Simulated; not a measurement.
# A two-dimensional sheet of Nb₂NF₂ of the M2XT2-fcc type: a line through a two-coordinate scan

How does the energy of a two-dimensional sheet of Nb₂NF₂ of the M2XT2-fcc type (5 atoms in the cell) vary with thickness: height of F4 above F5, all heights scaled alike, at lattice constant a of the sheet (both vectors scaled alike) = 3.078 Å?

Computed with an electronic-structure code (DFT PBE+D3(BJ), scalar-relativistic, plane waves, PAW, unless a step's input says otherwise).

18 further runs of the same task are left out: 18 set aside as unsound or not needed.

## (1) Starting point

Symmetry: P-3m1, No. 164, trigonal system. Conventional cell: a = 3.078 Å, b = 3.078 Å, c = 34.000 Å, α = 90.00°, β = 90.00°, γ = 120.00°. Around Nb (site symmetry 3m) lie 3 N at 2.00 Å and 3 F at 2.14 Å. N (site symmetry -3m) is surrounded by 6 Nb at 2.00 Å. F (site symmetry 3m) has 3 Nb at 2.14 Å as nearest neighbours.

As a file:

```cif
data_structure
_symmetry_space_group_name_H-M 'P 1'
_symmetry_Int_Tables_number 1
_cell_length_a 3.0780
_cell_length_b 3.0780
_cell_length_c 34.0000
_cell_angle_alpha 90.000
_cell_angle_beta 90.000
_cell_angle_gamma 120.000
_cell_volume 278.96
loop_
_atom_site_label
_atom_site_type_symbol
_atom_site_fract_x
_atom_site_fract_y
_atom_site_fract_z
_atom_site_occupancy
Nb1 Nb 0.33333 0.66667 0.52683 1
Nb2 Nb 0.66667 0.33333 0.47317 1
N1 N 0.00000 0.00000 0.50000 1
F1 F 0.66667 0.33333 0.56169 1
F2 F 0.33333 0.66667 0.43831 1
```

This is the geometry of the first run shown, built on a cell relaxed beforehand with the same method.

## (2) What is varied

Atoms count from 1 in the order of the input.

The lattice constant and the thickness of a sheet are varied, nothing relaxed.

First coordinate, lattice constant a of the sheet (both vectors scaled alike): 7 values from 2.991 to 3.512 Å. Second coordinate, thickness: height of F4 above F5, all heights scaled alike: 7 values from 4.195 to 5.168 Å.

Nothing else is relaxed. Points are written as (first, second).

## (3) Point (3.078 Å, 4.195 Å)

The sheet is isolated along c: the input cuts the Coulomb interaction between periodic copies.

Input file input.yaml:

```yaml
crystal:
  lattice:
    - [3.078, 0.0, 0.0]
    - [-1.539, 2.6656261928, 0.0]
    - [0.0, 0.0, 34.0]
  atoms:
    - { symbol: Nb, position: [0.3333333333, 0.6666666667, 0.5268289876] }
    - { symbol: Nb, position: [0.6666666667, 0.3333333333, 0.4731710124] }
    - { symbol: "N", position: [0.0, 0.0, 0.5] }
    - { symbol: F, position: [0.6666666667, 0.3333333333, 0.5616911765] }
    - { symbol: F, position: [0.3333333333, 0.6666666667, 0.4383088235] }
  periodic: [true, true, false]
basis:
  ecutwfc: 420
kpoints:
  mp_grid: { grid: [12, 12, 1] }
hamiltonian:
  xc: pbe
  dispersion: d3bj
scf:
  occupations: { method: gaussian, width: 0.1 }
output:
  forces: true
  stress: true
  eigenvalues: true
```

Run with:

```bash
$ dft run input.yaml --threads 1 --pin off --max-ram 3072MiB --backend cpu --events-out ev --progress --plain --runs-dir out
```

The program printed, shortened:

```text
Warning: RAYON_NUM_THREADS=1 ignored (pool sized by the plan → 1); use --threads N
[...]
Pseudopotentials: kind: paw
Pseudopotential: Nb, paw, valence charge 13, recommended cutoff 420 eV (normal), Nb.paw
Pseudopotential: N, paw, valence charge 5, recommended cutoff 420 eV (normal), N.paw
Pseudopotential: F, paw, valence charge 7, recommended cutoff 420 eV (normal), F.paw
Functional definition: PBE
[...]
Crystal: 5 atoms, lattice volume = 278.963 Å³
Basis set: ecut = 420 eV, 5405 PW (Γ), exchange–correlation on 48×48×480 points (8 copies of the dense FFT grid, shifted against one another)
Bands: 28, of which v1, the nominal top of the filled ones, is band 23 counted from 1 (22 counted from 0)
Symmetry: 12 space group operations
Space group: P-3m1 (ITA 164), of the structure as read, at distance tolerance 6.5e-5 Å
k-points: 19 of 144
[...]
SCF iter   1: F=—  HF=-11107.565149 eV  |F-HF|=—  |Δ(HF+E_count)|=         —  Δρ=4.80e-3  dr2=3.40e-2  ethr=1.77e-3  ⟨swp⟩=11.5  Hψ=4126  notcnv=0
[...]
SCF iter   7: F=-11107.566660 eV  HF=-11107.566660 eV  |F-HF|=3.55e-7  |Δ(HF+E_count)|=   7.54e-7  Δρ=2.41e-6  dr2=8.51e-9  ethr=2.22e-10  ⟨swp⟩=19.6  Hψ=3965  notcnv=0
[...]
SCF converged after 7 iterations
Free energy (F): -11107.566660 eV
[...]
E sigma→0 (E₀):  -11107.559624 eV
Entropy (-TS):   -0.014073 eV (-2.815 meV/atom)
Fermi energy:    -2.764891 eV
[...]
--- Forces (eV/Å), atoms counted from 1 ---
  atom   1  Nb     0.00000000     0.00000000     4.33403871
  atom   2  Nb    -0.00000000    -0.00000000    -4.33403871
  atom   3  N      0.00000000    -0.00000000     0.00000000
  atom   4  F      0.00000000    -0.00000000     2.88924711
  atom   5  F     -0.00000000     0.00000000    -2.88924711
[...]
--- 2D stress c σ (N/m, compression-positive) ---
       41.544729       0.000000       0.000000
        0.000000      41.544729       0.000000
        0.000000       0.000000       0.000000
  P = ½ c Tr σ = 41.5447 N/m
--- Band table (eV; the first three rows and the last of 19) ---
[...]
  ° read free of the cell's end (the report's vacuum.weakly_bound_levels)
```

It took 11 s on 1 thread of Intel Xeon Platinum 8259CL at 2.50GHz (Skylake/Cascade Lake), shared host; peak memory 0.59 GiB.

This gives work function 2.76 eV.

## (4) Point (3.078 Å, 4.357 Å)

Input file input.yaml:

```yaml
crystal:
  lattice:
    - [3.078, 0.0, 0.0]
    - [-1.539, 2.6656261928, 0.0]
    - [0.0, 0.0, 34.0]
  atoms:
    - { symbol: Nb, position: [0.3333333333, 0.6666666667, 0.5278650533] }
    - { symbol: Nb, position: [0.6666666667, 0.3333333333, 0.4721349467] }
    - { symbol: "N", position: [0.0, 0.0, 0.5] }
    - { symbol: F, position: [0.6666666667, 0.3333333333, 0.5640735294] }
    - { symbol: F, position: [0.3333333333, 0.6666666667, 0.4359264706] }
  periodic: [true, true, false]
basis:
  ecutwfc: 420
kpoints:
  mp_grid: { grid: [12, 12, 1] }
hamiltonian:
  xc: pbe
  dispersion: d3bj
scf:
  occupations: { method: gaussian, width: 0.1 }
output:
  forces: true
  stress: true
  eigenvalues: true
```

Run with:

```bash
$ dft run input.yaml --threads 1 --pin off --max-ram 3072MiB --backend cpu --events-out ev --progress --plain --runs-dir out
```

The program printed, shortened:

```text
Warning: RAYON_NUM_THREADS=1 ignored (pool sized by the plan → 1); use --threads N
[...]
[... 5 set-up lines as earlier in the session ...]
[...]
Crystal: 5 atoms, lattice volume = 278.963 Å³
Basis set: ecut = 420 eV, 5405 PW (Γ), exchange–correlation on 48×48×480 points (8 copies of the dense FFT grid, shifted against one another)
Bands: 28, of which v1, the nominal top of the filled ones, is band 23 counted from 1 (22 counted from 0)
[... 2 set-up lines as earlier in the session ...]
k-points: 19 of 144
[...]
SCF iter   7: F=-11108.252307 eV  HF=-11108.252307 eV  |F-HF|=1.26e-7  |Δ(HF+E_count)|=   1.10e-6  Δρ=2.76e-6  dr2=1.40e-8  ethr=2.22e-10  ⟨swp⟩=18.5  Hψ=3812  notcnv=0
[...]
SCF converged after 7 iterations
Free energy (F): -11108.252307 eV
[...]
E sigma→0 (E₀):  -11108.248616 eV
Entropy (-TS):   -0.007382 eV (-1.476 meV/atom)
Fermi energy:    -3.023777 eV
[...]
--- Forces (eV/Å), atoms counted from 1 ---
  atom   1  Nb     0.00000000     0.00000000     3.50554338
  atom   2  Nb    -0.00000000    -0.00000000    -3.50554338
  atom   3  N      0.00000000    -0.00000000     0.00000000
  atom   4  F      0.00000000    -0.00000000     2.15478994
  atom   5  F     -0.00000000     0.00000000    -2.15478994
[...]
--- 2D stress c σ (N/m, compression-positive) ---
       33.886349       0.000000       0.000000
        0.000000      33.886349       0.000000
        0.000000       0.000000       0.000000
  P = ½ c Tr σ = 33.8863 N/m
--- Band table (eV; the first three rows and the last of 19) ---
[...]
  ° read free of the cell's end (the report's vacuum.weakly_bound_levels)
```

Run time: 10 s. Hardware: 1 thread of Intel Xeon Platinum 8259CL at 2.50GHz (Skylake/Cascade Lake), shared host; peak memory 0.58 GiB.

Read from this run: work function 3.02 eV.

## (5) Grid point (3.078 Å, 4.519 Å)

Input file input.yaml:

```yaml
crystal:
  lattice:
    - [3.078, 0.0, 0.0]
    - [-1.539, 2.6656261928, 0.0]
    - [0.0, 0.0, 34.0]
  atoms:
    - { symbol: Nb, position: [0.3333333333, 0.6666666667, 0.5289011191] }
    - { symbol: Nb, position: [0.6666666667, 0.3333333333, 0.4710988809] }
    - { symbol: "N", position: [0.0, 0.0, 0.5] }
    - { symbol: F, position: [0.6666666667, 0.3333333333, 0.5664558824] }
    - { symbol: F, position: [0.3333333333, 0.6666666667, 0.4335441176] }
  periodic: [true, true, false]
basis:
  ecutwfc: 420
kpoints:
  mp_grid: { grid: [12, 12, 1] }
hamiltonian:
  xc: pbe
  dispersion: d3bj
scf:
  occupations: { method: gaussian, width: 0.1 }
output:
  forces: true
  stress: true
  eigenvalues: true
```

Run with:

```bash
$ dft run input.yaml --threads 1 --pin off --max-ram 3072MiB --backend cpu --events-out ev --progress --plain --runs-dir out
```

The program printed, shortened:

```text
[...]
SCF converged after 7 iterations
Free energy (F): -11108.751597 eV
[...]
E sigma→0 (E₀):  -11108.748739 eV
Entropy (-TS):   -0.005715 eV (-1.143 meV/atom)
Fermi energy:    -3.158853 eV
[...]
--- Forces (eV/Å), atoms counted from 1 ---
  atom   1  Nb     0.00000000     0.00000000     2.18925685
  atom   2  Nb    -0.00000000    -0.00000000    -2.18925685
  atom   3  N      0.00000000     0.00000000     0.00000000
  atom   4  F      0.00000000    -0.00000000     1.52423499
  atom   5  F     -0.00000000     0.00000000    -1.52423499
[...]
--- 2D stress c σ (N/m, compression-positive) ---
       27.991122       0.000000       0.000000
        0.000000      27.991122       0.000000
        0.000000       0.000000       0.000000
  P = ½ c Tr σ = 27.9911 N/m
--- Band table (eV; the first three rows and the last of 19) ---
[...]
  ° read free of the cell's end (the report's vacuum.weakly_bound_levels)
```

It took 12 s on 1 thread of Intel Xeon Platinum 8259CL at 2.50GHz (Skylake/Cascade Lake), shared host; peak memory 0.59 GiB.

This gives work function 3.16 eV.

## (6) Grid point (3.078 Å, 4.681 Å)

Input file input.yaml:

```yaml
crystal:
  lattice:
    - [3.078, 0.0, 0.0]
    - [-1.539, 2.6656261928, 0.0]
    - [0.0, 0.0, 34.0]
  atoms:
    - { symbol: Nb, position: [0.3333333333, 0.6666666667, 0.5299371849] }
    - { symbol: Nb, position: [0.6666666667, 0.3333333333, 0.4700628151] }
    - { symbol: "N", position: [0.0, 0.0, 0.5] }
    - { symbol: F, position: [0.6666666667, 0.3333333333, 0.5688382353] }
    - { symbol: F, position: [0.3333333333, 0.6666666667, 0.4311617647] }
  periodic: [true, true, false]
basis:
  ecutwfc: 420
kpoints:
  mp_grid: { grid: [12, 12, 1] }
hamiltonian:
  xc: pbe
  dispersion: d3bj
scf:
  occupations: { method: gaussian, width: 0.1 }
output:
  forces: true
  stress: true
  eigenvalues: true
```

Run with:

```bash
$ dft run input.yaml --threads 1 --pin off --max-ram 3072MiB --backend cpu --events-out ev --progress --plain --runs-dir out
```

The program printed, shortened:

```text
Warning: RAYON_NUM_THREADS=1 ignored (pool sized by the plan → 1); use --threads N
[...]
[... 5 set-up lines as earlier in the session ...]
[...]
Crystal: 5 atoms, lattice volume = 278.963 Å³
Basis set: ecut = 420 eV, 5405 PW (Γ), exchange–correlation on 48×48×480 points (8 copies of the dense FFT grid, shifted against one another)
Bands: 28, of which v1, the nominal top of the filled ones, is band 23 counted from 1 (22 counted from 0)
[... 2 set-up lines as earlier in the session ...]
k-points: 19 of 144
[...]
SCF iter   1: F=—  HF=-11109.069550 eV  |F-HF|=—  |Δ(HF+E_count)|=         —  Δρ=5.12e-3  dr2=5.51e-2  ethr=1.77e-3  ⟨swp⟩=12.1  Hψ=4070  notcnv=0
[...]
SCF iter   7: F=-11109.061272 eV  HF=-11109.061272 eV  |F-HF|=1.10e-7  |Δ(HF+E_count)|=   5.52e-7  Δρ=3.25e-6  dr2=2.67e-8  ethr=2.22e-10  ⟨swp⟩=17.5  Hψ=3801  notcnv=0
[...]
SCF converged after 7 iterations
Free energy (F): -11109.061272 eV
[...]
E sigma→0 (E₀):  -11109.059148 eV
Entropy (-TS):   -0.004250 eV (-0.850 meV/atom)
Fermi energy:    -3.293953 eV
[...]
--- Forces (eV/Å), atoms counted from 1 ---
  atom   1  Nb     0.00000000     0.00000000     0.93709400
  atom   2  Nb    -0.00000000    -0.00000000    -0.93709400
  atom   3  N      0.00000000     0.00000000     0.00000000
  atom   4  F      0.00000000    -0.00000000     0.96431326
  atom   5  F     -0.00000000     0.00000000    -0.96431326
[...]
--- 2D stress c σ (N/m, compression-positive) ---
       23.069392       0.000000       0.000000
        0.000000      23.069392       0.000000
        0.000000       0.000000       0.000000
  P = ½ c Tr σ = 23.0694 N/m
--- Band table (eV; the first three rows and the last of 19) ---
[...]
```

Wall time 9.9 s (1 thread of Intel Xeon Platinum 8259CL at 2.50GHz (Skylake/Cascade Lake), shared host); peak memory 0.59 GiB.

From the log: work function 3.29 eV.

## (7) Grid point (3.078 Å, 4.844 Å)

Input file input.yaml:

```yaml
crystal:
  lattice:
    - [3.078, 0.0, 0.0]
    - [-1.539, 2.6656261928, 0.0]
    - [0.0, 0.0, 34.0]
  atoms:
    - { symbol: Nb, position: [0.3333333333, 0.6666666667, 0.5309796462] }
    - { symbol: Nb, position: [0.6666666667, 0.3333333333, 0.4690203538] }
    - { symbol: "N", position: [0.0, 0.0, 0.5] }
    - { symbol: F, position: [0.6666666667, 0.3333333333, 0.5712352941] }
    - { symbol: F, position: [0.3333333333, 0.6666666667, 0.4287647059] }
  periodic: [true, true, false]
basis:
  ecutwfc: 420
kpoints:
  mp_grid: { grid: [12, 12, 1] }
hamiltonian:
  xc: pbe
  dispersion: d3bj
scf:
  occupations: { method: gaussian, width: 0.1 }
output:
  forces: true
  stress: true
  eigenvalues: true
```

Run with:

```bash
$ dft run input.yaml --threads 1 --pin off --max-ram 3072MiB --backend cpu --events-out ev --progress --plain --runs-dir out
```

The program printed, shortened:

```text
[...]
SCF converged after 6 iterations
Free energy (F): -11109.206613 eV
[...]
E sigma→0 (E₀):  -11109.202833 eV
Entropy (-TS):   -0.007560 eV (-1.512 meV/atom)
Fermi energy:    -3.541401 eV
[...]
--- Forces (eV/Å), atoms counted from 1 ---
  atom   1  Nb     0.00000000     0.00000000    -0.06445324
  atom   2  Nb     0.00000000    -0.00000000     0.06445324
  atom   3  N      0.00000000    -0.00000000     0.00000000
  atom   4  F      0.00000000    -0.00000000     0.48635390
  atom   5  F     -0.00000000     0.00000000    -0.48635390
[...]
--- 2D stress c σ (N/m, compression-positive) ---
       18.571902       0.000000       0.000000
        0.000000      18.571902       0.000000
        0.000000       0.000000       0.000000
  P = ½ c Tr σ = 18.5719 N/m
--- Band table (eV; the first three rows and the last of 19) ---
[...]
```

Run time: 12 s. Hardware: 1 thread of Intel Xeon Platinum 8259CL at 2.50GHz (Skylake/Cascade Lake), shared host; peak memory 0.58 GiB.

From the log: work function 3.54 eV.

## (8) Point (3.078 Å, 5.006 Å)

Input file input.yaml:

```yaml
crystal:
  lattice:
    - [3.078, 0.0, 0.0]
    - [-1.539, 2.6656261928, 0.0]
    - [0.0, 0.0, 34.0]
  atoms:
    - { symbol: Nb, position: [0.3333333333, 0.6666666667, 0.532015712] }
    - { symbol: Nb, position: [0.6666666667, 0.3333333333, 0.467984288] }
    - { symbol: "N", position: [0.0, 0.0, 0.5] }
    - { symbol: F, position: [0.6666666667, 0.3333333333, 0.5736176471] }
    - { symbol: F, position: [0.3333333333, 0.6666666667, 0.4263823529] }
  periodic: [true, true, false]
basis:
  ecutwfc: 420
kpoints:
  mp_grid: { grid: [12, 12, 1] }
hamiltonian:
  xc: pbe
  dispersion: d3bj
scf:
  occupations: { method: gaussian, width: 0.1 }
output:
  forces: true
  stress: true
  eigenvalues: true
```

Run with:

```bash
$ dft run input.yaml --threads 1 --pin off --max-ram 3072MiB --backend cpu --events-out ev --progress --plain --runs-dir out
```

The program printed, shortened:

```text
[...]
SCF converged after 7 iterations
Free energy (F): -11109.225621 eV
[...]
E sigma→0 (E₀):  -11109.217872 eV
Entropy (-TS):   -0.015497 eV (-3.099 meV/atom)
Fermi energy:    -3.904931 eV
[...]
--- Forces (eV/Å), atoms counted from 1 ---
  atom   1  Nb    -0.00000000     0.00000000    -0.67991532
  atom   2  Nb     0.00000000    -0.00000000     0.67991532
  atom   3  N      0.00000000     0.00000000     0.00000000
  atom   4  F      0.00000000    -0.00000000     0.11792276
  atom   5  F     -0.00000000     0.00000000    -0.11792276
[...]
--- 2D stress c σ (N/m, compression-positive) ---
       13.959577       0.000000       0.000000
        0.000000      13.959577       0.000000
        0.000000       0.000000       0.000000
  P = ½ c Tr σ = 13.9596 N/m
--- Band table (eV; the first three rows and the last of 19) ---
[...]
```

It took 9.6 s on 1 thread of Intel Xeon Platinum 8259CL at 2.50GHz (Skylake/Cascade Lake), shared host; peak memory 0.58 GiB.

Read from this run: work function 3.90 eV.

## (9) The run at (3.078 Å, 5.168 Å)

Input file input.yaml:

```yaml
crystal:
  lattice:
    - [3.078, 0.0, 0.0]
    - [-1.539, 2.6656261928, 0.0]
    - [0.0, 0.0, 34.0]
  atoms:
    - { symbol: Nb, position: [0.3333333333, 0.6666666667, 0.5330517778] }
    - { symbol: Nb, position: [0.6666666667, 0.3333333333, 0.4669482222] }
    - { symbol: "N", position: [0.0, 0.0, 0.5] }
    - { symbol: F, position: [0.6666666667, 0.3333333333, 0.576] }
    - { symbol: F, position: [0.3333333333, 0.6666666667, 0.424] }
  periodic: [true, true, false]
basis:
  ecutwfc: 420
kpoints:
  mp_grid: { grid: [12, 12, 1] }
hamiltonian:
  xc: pbe
  dispersion: d3bj
scf:
  occupations: { method: gaussian, width: 0.1 }
output:
  forces: true
  stress: true
  eigenvalues: true
```

Run with:

```bash
$ dft run input.yaml --threads 1 --pin off --max-ram 3072MiB --backend cpu --events-out ev --progress --plain --runs-dir out
```

The program printed, shortened:

```text
Warning: RAYON_NUM_THREADS=1 ignored (pool sized by the plan → 1); use --threads N
[...]
[... 5 set-up lines as earlier in the session ...]
[...]
Crystal: 5 atoms, lattice volume = 278.963 Å³
Basis set: ecut = 420 eV, 5405 PW (Γ), exchange–correlation on 48×48×480 points (8 copies of the dense FFT grid, shifted against one another)
Bands: 28, of which v1, the nominal top of the filled ones, is band 23 counted from 1 (22 counted from 0)
[... 2 set-up lines as earlier in the session ...]
k-points: 19 of 144
[...]
SCF iter   1: F=—  HF=-11109.182180 eV  |F-HF|=—  |Δ(HF+E_count)|=         —  Δρ=4.58e-3  dr2=6.46e-2  ethr=1.77e-3  ⟨swp⟩=13.2  Hψ=4094  notcnv=0
[...]
SCF iter   8: F=-11109.168002 eV  HF=-11109.168002 eV  |F-HF|=1.05e-7  |Δ(HF+E_count)|=   6.66e-7  Δρ=2.21e-6  dr2=6.47e-9  ethr=2.22e-10  ⟨swp⟩=15.8  Hψ=3693  notcnv=0
[...]
SCF converged after 8 iterations
Free energy (F): -11109.168002 eV
[...]
E sigma→0 (E₀):  -11109.156094 eV
Entropy (-TS):   -0.023816 eV (-4.763 meV/atom)
Fermi energy:    -4.325560 eV
[...]
--- Forces (eV/Å), atoms counted from 1 ---
  atom   1  Nb    -0.00000000     0.00000000    -0.74790916
  atom   2  Nb     0.00000000    -0.00000000     0.74790916
  atom   3  N      0.00000000     0.00000000     0.00000000
  atom   4  F     -0.00000000     0.00000000    -0.16228250
  atom   5  F      0.00000000     0.00000000     0.16228250
[...]
--- 2D stress c σ (N/m, compression-positive) ---
        8.586932       0.000000       0.000000
        0.000000       8.586932       0.000000
        0.000000       0.000000       0.000000
  P = ½ c Tr σ = 8.5869 N/m
--- Band table (eV; the first three rows and the last of 19) ---
[...]
```

Wall time 10 s (1 thread of Intel Xeon Platinum 8259CL at 2.50GHz (Skylake/Cascade Lake), shared host); peak memory 0.59 GiB.

This gives work function 4.33 eV.

## (10) Results

| thickness: height of F4 above F5, all heights scaled alike (Å) | step | energy (meV/atom) | slope (meV/atom per Å) | work function of the top face (eV) |
| --- | --- | --- | --- | --- |
| 4.195 | 3 | 332 | −955 | 2.76 |
| 4.357 | 4 | 195 | −736 | 3.02 |
| 4.519 | 5 | 95 | −495 | 3.16 |
| 4.681 | 6 | 33 | −274 | 3.29 |
| 4.844 | 7 | 3.8 | −92 | 3.54 |
| 5.006 | 8 | 0 | 36 | 3.90 |
| 5.168 | 9 | 12 | 98 | 4.33 |

Energies count from the lowest point of the line. Slopes come from the forces (and the stress, where the cell changes), not from differences of energies.

In words: The lowest point of the line is at 5.006 Å. Energies and slopes round the minimum, fitted together, put the minimum at 4.9525 Å, with a curvature of about 740 meV/atom per Å². The highest point computed, at 4.195 Å, lies 332 meV/atom above the lowest. This is one cut through a surface in two coordinates; the map's lowest point lies off it. The final runs have no spin polarisation, so no magnetic state was tried and one may lie lower.
